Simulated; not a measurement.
# LaFeAsO: the cost of one run

Program: an electronic-structure code. Level of theory: DFT PBE+U (U_eff = 4 eV on Fe 3d), scalar-relativistic, plane waves, PAW. These are calculated values, not measurements.

4 further runs of the same task are left out: 1 that didn't finish, 3 set aside as unsound or not needed.

## Step 1: Starting point

It takes space group C2/m (No. 12, monoclinic). Conventional cell: a = 5.823 Å, b = 5.765 Å, c = 9.139 Å, α = 90.00°, β = 91.02°, γ = 90.00°. La (site symmetry m) is surrounded by 4 O at 2.38 Å. Fe (site symmetry 2) has 4 As at 2.54 to 2.57 Å and 4 Fe at 2.75 to 3.02 Å as nearest neighbours. Around As (site symmetry m) lie 4 Fe at 2.54 to 2.57 Å. O (site symmetry 2) has 4 La at 2.38 Å as nearest neighbours.

Cell or atoms stand a little off a more symmetric structure (P4/nmm at a tolerance of 0.3 Å), so results at this geometry aren't those of that ideal crystal.

Structure file:

```
La Fe As O
1.0
     4.09715   -0.02039    0.02656
    -0.02039    4.09716   -0.02656
     0.05582   -0.05582    9.13843
La Fe As O
2 2 2 2
Cartesian
  2.0395 -0.0011 1.2309
  0.0548 1.9836 7.9075
  0.0750 0.0192 4.5692
  2.0192 1.9634 4.5692
  2.0970 -0.0586 6.1100
  -0.0029 2.0412 3.0284
  -0.0007 -0.0007 0.0000
  2.0391 2.0391 0.0000
```

This cell comes from an earlier session at PBE+U (U_eff = 4 eV on Fe 3d): 19.174 Å³/atom at 0.01 GPa, on a 6×6×4 mesh.

## Step 2: Coarse mesh, to find the state of the open shells

Input file input.yaml:

```yaml
crystal:
  lattice:
    - [4.0971546638, -0.020386614, 0.0265636063]
    - [-0.0203867766, 4.0971564378, -0.0265621262]
    - [0.0558186171, -0.0558152025, 9.1384326579]
  atoms:
    - { symbol: La, position: [0.495985554, 0.0040169149, 0.1332695923] }
    - { symbol: La, position: [0.0040247066, 0.4959782846, 0.8667260708] }
    - { symbol: Fe, position: [0.011544292, 0.011550973, 0.5000020614], spin: 4.0 }
    - { symbol: Fe, position: [0.488443937, 0.4884551106, 0.5000030155], spin: -4.0 }
    - { symbol: As, position: [0.5027226594, -0.002724628, 0.6671395132] }
    - { symbol: As, position: [-0.0027318088, 0.5027284929, 0.3328630739] }
    - { symbol: O, position: [-0.0001629635, -0.0001709091, -1.7006e-06] }
    - { symbol: O, position: [0.5001736239, 0.5001657609, -1.6265e-06] }
basis:
  ecutwfc: 420
  ecutrho_ratio: 4
kpoints:
  mp_grid: { grid: [4, 4, 2] }
hamiltonian:
  xc: pbe
  hubbard: { sites: [{ species: Fe, l: d, u_eff: 4.0 }] }
scf:
  occupations: { method: gaussian, width: 0.05 }
output:
  forces: true
  stress: true
  eigenvalues: true
  populations: true
  hubbard: { sites: [{ species: La, l: f }, { species: Fe, l: d }] }
magnetization:
  spin_polarized: true
```

The run is started by

```sh
> dft run input.yaml --threads 4 --pin off --max-ram 10240MiB --backend cpu --events-out ev --progress --plain --runs-dir out
```

What time and memory should one allow on 4 threads of Arm Neoverse V2, shared host?

About 33 s, with a peak of 0.81 GiB.
